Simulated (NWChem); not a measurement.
```tsv
	SMILES	formula	geometry optimised at
A	B	BH3	PBE0/def2-SVP
B	C[SiH2]C	C2H8Si	PBE0/def2-SVP
C	FC(F)(F)Br	CBrF3	PBE0/def2-SVP
D	ICI	CH2I2	PBE0/def2-SVP
```

Rank by dipole moment, lowest first, as NWChem gives it at CAM-B3LYP/def2-TZVPD; def2 core potentials past Kr.

A (0.00 D), C (0.46 D), B (0.75 D), D (1.14 D)
